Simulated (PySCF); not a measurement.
# C2H6F2Si: the cost of one run

Program: PySCF 2.14.0. Level of theory: levels as typed in each script, gas phase, geometry from GFN2-xTB. These are calculated values, not measurements.

## 1. Starting geometry

SMILES `C[Si](C)(F)F`, 11 atoms, charge 0, spin multiplicity 1.

Bond lengths: C1–Si2 1.885 Å, C1–H6 1.086 Å, C1–H7 1.087 Å, C1–H8 1.085 Å, Si2–C3 1.885 Å, Si2–F4 1.607 Å, Si2–F5 1.609 Å, C3–H9 1.087 Å, C3–H10 1.087 Å, C3–H11 1.086 Å. Angles: Si2–C1–H6 111.7°, Si2–C1–H7 110.5°, Si2–C1–H8 111.7°, H6–C1–H7 107.4°, H6–C1–H8 107.7°, H7–C1–H8 107.7°, C1–Si2–C3 117.3°, C1–Si2–F4 109.5°, C1–Si2–F5 109.4°, C3–Si2–F4 109.5°, C3–Si2–F5 109.4°, F4–Si2–F5 100.4°, Si2–C3–H9 110.5°, Si2–C3–H10 111.6°, Si2–C3–H11 111.6°, H9–C3–H10 107.9°, H9–C3–H11 107.4°, H10–C3–H11 107.5°.

Geometry (Å):

```xyz
11
C2H6F2Si
C    -1.60927    0.97465   -0.00231
Si    0.00001   -0.00656   -0.00072
C     1.60952    0.97458    0.00225
F     0.00226   -1.03672   -1.23474
F    -0.00209   -1.03592    1.23597
H    -1.69221    1.61086    0.87368
H    -2.46484    0.30415    0.00170
H    -1.69168    1.60836   -0.87895
H     2.46506    0.30405   -0.00133
H     1.68806    1.61272    0.87847
H     1.69249    1.61022   -0.87416
```

## 2. Density, bond paths and surface potential (wB97X/def2-tzvp)

The input, input.py:

```python
import numpy as np
from pyscf import gto, scf, dft
from pyscf.scf import atom_ks, atom_hf
from scipy.linalg import block_diag

def solve(mol, dm0=None, hcore=None):
    mf = (dft.UKS if mol.spin else dft.RKS)(mol, xc='wb97x')
    mf.grids.level = 3
    mf = mf.density_fit(auxbasis='def2-universal-jkfit')
    mf.conv_tol, mf.max_cycle = 1e-8, 80
    if hcore is not None:
        mf.get_hcore = lambda *args: hcore
    mf.kernel(dm0)
    if not mf.converged:
        mf = mf.newton().run(mf.mo_coeff, mf.mo_occ, max_cycle=30)
    assert mf.converged, 'SCF not converged'
    return mf

mol = gto.M(atom='''
C     -1.60927     0.97465    -0.00231
Si     0.00001    -0.00656    -0.00072
C      1.60952     0.97458     0.00225
F      0.00226    -1.03672    -1.23474
F     -0.00209    -1.03592     1.23597
H     -1.69221     1.61086     0.87368
H     -2.46484     0.30415     0.00170
H     -1.69168     1.60836    -0.87895
H      2.46506     0.30405    -0.00133
H      1.68806     1.61272     0.87847
H      1.69249     1.61022    -0.87416
''', basis='def2-tzvp', charge=0, spin=0, verbose=4)
mf = solve(mol)
mf.analyze()
# spherically averaged free atoms, for the promolecule
atm = atom_ks.get_atm_nrks(mol, xc='wb97x')
pro = block_diag(*[(atm[a[0]][2] * atm[a[0]][3]) @ atm[a[0]][2].T for a in mol._atom])
np.savez('result.npz', e=mf.e_tot, c=mf.mo_coeff, occ=mf.mo_occ, eps=mf.mo_energy, pro=pro, dip=mf.dip_moment(verbose=0), s2=mf.spin_square()[0])
```

Command:

```console
$ OMP_NUM_THREADS=1 python input.py
```

Q: Estimate wall time and peak memory on 1 thread of Arm Neoverse V2, shared host.

About 29 s, with a peak of 0.78 GiB.
